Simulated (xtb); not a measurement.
**Si2H4Se (SMILES [SiH2]1[SiH2][Se]1) at GFN2-xTB**

Aim: a geometry optimisation of Si2H4Se. 

The results are computed with xtb 6.7.1.

5 further runs of the same task are left out: 5 set aside as unsound or not needed.

### Step 1. The structure to begin with

Si2H4Se has 7 atoms, charge 0, and is taken as a singlet. SMILES: `[SiH2]1[SiH2][Se]1`. All atoms were displaced at random from a relaxed shape. The run starts from this shape.

Bond lengths: Si1–Si2 2.284 Å, Si1–Se3 2.437 Å, Si2–Se3 2.315 Å, Si1–H4 1.354 Å, Si1–H5 1.399 Å, Si2–H6 1.450 Å, Si2–H7 1.506 Å. Some angles: Si1–Si2–Se3 64.0°, Si2–Si1–Se3 58.6°, Si1–Se3–Si2 57.4°, Si1–Si2–H6 122.8°, Si1–Si2–H7 119.4°, Se3–Si2–H6 112.9°, Se3–Si2–H7 111.9°, Si2–Si1–H4 121.7°, Si2–Si1–H5 119.1°, Se3–Si1–H4 107.9°.

### Step 2. A structure relaxation at GFN2-xTB

File struc.tmol:

```
$coord
     -1.922966407158     -0.650746088276     -0.989082653629  si
      1.739058260709     -0.086265997589      1.225808645261  si
      0.325259660571      3.367246289687     -1.058605677754  se
     -1.924175831878     -1.592982431276     -3.368039974659  h
     -4.233156594513     -0.175102022708      0.203693578973  h
      1.784959708277      0.370405217688      3.928079208953  h
      4.175368769622     -1.124292557846      0.182679824468  h
$end
```

Launch:

```console
$ xtb --gfn 2 --opt tight -P 1 -- struc.tmol > run.log 2> xtb.err
```

The log of the run:

```text
* xtb version 6.7.1
[...]
          :  # basis functions                  34          :
[...]
          :  # electrons                        18          :
[...]
          :  Hamiltonian                  GFN2-xTB          :
[...]
          :  net charge                          0          :
          :  unpaired electrons                  0          :
[...]
   *** convergence criteria satisfied after 13 iterations ***
[...]
   *** GEOMETRY OPTIMIZATION CONVERGED AFTER 9 ITERATIONS ***
[...]
   *** convergence criteria satisfied after 3 iterations ***
[...]
         ::                     SUMMARY                     ::
         :::::::::::::::::::::::::::::::::::::::::::::::::::::
         :: total energy              -8.677281231031 Eh    ::
         :: gradient norm              0.000104148213 Eh/a0 ::
         :: HOMO-LUMO gap              3.051673147842 eV    ::
         ::.................................................::
         :: SCC energy                -8.731531196212 Eh    ::
         :: -> isotropic ES            0.036964852060 Eh    ::
         :: -> anisotropic ES         -0.004504350457 Eh    ::
         :: -> anisotropic XC          0.002785291624 Eh    ::
         :: -> dispersion             -0.004737127380 Eh    ::
         :: repulsion energy           0.054249965181 Eh    ::
         :: add. restraining           0.000000000000 Eh    ::
         :: total charge               0.000000000000 e     ::
         :::::::::::::::::::::::::::::::::::::::::::::::::::::
[...]
         9        2.0000           -0.3667354              -9.9794 (HOMO)
        10                         -0.2545884              -6.9277 (LUMO)
[...]
     #   Z          covCN         q      C6AA      α(0)
     1  14 si       3.653     0.415    99.617    19.134
     2  14 si       3.653     0.415    99.615    19.134
     3  34 se       1.726    -0.619   257.410    27.960
     4   1 h        0.920    -0.053     4.158     3.189
     5   1 h        0.920    -0.053     4.157     3.189
     6   1 h        0.920    -0.053     4.159     3.189
     7   1 h        0.920    -0.053     4.159     3.190
[...]
     #   Z sym  total        # sym  WBO       # sym  WBO       # sym  WBO
 ---------------------------------------------------------------------------
     1  14 si   3.660 --     3 se   0.972     2 si   0.884     5 h    0.857
                             4 h    0.857
     2  14 si   3.661 --     3 se   0.973     1 si   0.884     6 h    0.857
                             7 h    0.857
     3  34 se   2.125 --     2 si   0.973     1 si   0.972
     4   1 h    0.997 --     1 si   0.857
     5   1 h    0.997 --     1 si   0.857
     6   1 h    0.997 --     2 si   0.857
     7   1 h    0.997 --     2 si   0.857
 ---------------------------------------------------------------------------
[...]
molecular dipole:
                 x           y           z       tot (Debye)
 q only:       -0.224      -2.198       0.719
   full:       -0.207      -2.039       0.667       5.478
molecular quadrupole (traceless):
[...]
          | TOTAL ENERGY               -8.677281231031 Eh   |
          | GRADIENT NORM               0.000104148213 Eh/α |
          | HOMO-LUMO GAP               3.051673147842 eV   |
           -------------------------------------------------
[...]
```

Standard error:

```text
normal termination of xtb
```

It took 0.091 s on 1 thread of Intel Xeon at 2.70GHz, shared host.

Step by step:

| step | energy from the first frame kept (eV) |
| --- | --- |
| 0 | 0.0000 |
| 1 | -0.1915 |
| 2 | -0.2046 |
| 3 | -0.2129 |
| 4 | -0.2129 |
| 5 | -0.2136 |
| 6 | -0.2135 |
| 7 | -0.2136 |
| 8 | -0.2136 |

After the run. Bond lengths: Si1–Si2 2.288 Å, Si1–Se3 2.342 Å, Si2–Se3 2.342 Å, Si1–H4 1.456 Å, Si1–H5 1.456 Å, Si2–H6 1.456 Å, Si2–H7 1.456 Å. Some angles: Si1–Si2–Se3 60.8°, Si2–Si1–Se3 60.8°, Si1–Se3–Si2 58.5°, Si1–Si2–H6 122.6°, Si1–Si2–H7 122.6°, Se3–Si2–H6 111.4°, Se3–Si2–H7 111.5°, Si2–Si1–H4 122.6°, Si2–Si1–H5 122.6°, Se3–Si1–H4 111.4°.

### Step 3. Outcome

Level: GFN2-xTB.

| quantity | value |
| --- | --- |
| total energy at the end | -8.67728 Eh |
| dipole moment | 5.48 D |
| HOMO energy | -9.98 eV |
| LUMO energy | -6.93 eV |
| HOMO–LUMO gap | 3.05 eV |
| dispersion energy | -12.44 kJ/mol |
| mean polarisability (D4 model) | 79.0 bohr³ |

**Reading.** At the final geometry: Bond lengths: Si1–Si2 2.288 Å, Si1–Se3 2.342 Å, Si2–Se3 2.342 Å, Si1–H4 1.456 Å, Si1–H5 1.456 Å, Si2–H6 1.456 Å, Si2–H7 1.456 Å. Some angles: Si1–Si2–Se3 60.8°, Si2–Si1–Se3 60.8°, Si1–Se3–Si2 58.5°, Si1–Si2–H6 122.6°, Si1–Si2–H7 122.6°, Se3–Si2–H6 111.4°, Se3–Si2–H7 111.5°, Si2–Si1–H4 122.6°, Si2–Si1–H5 122.6°, Se3–Si1–H4 111.4°. The optimisation took 9 steps and changed the energy by -0.214 eV. Mulliken charges run from -0.62 on Se3 to +0.41 on Si2.
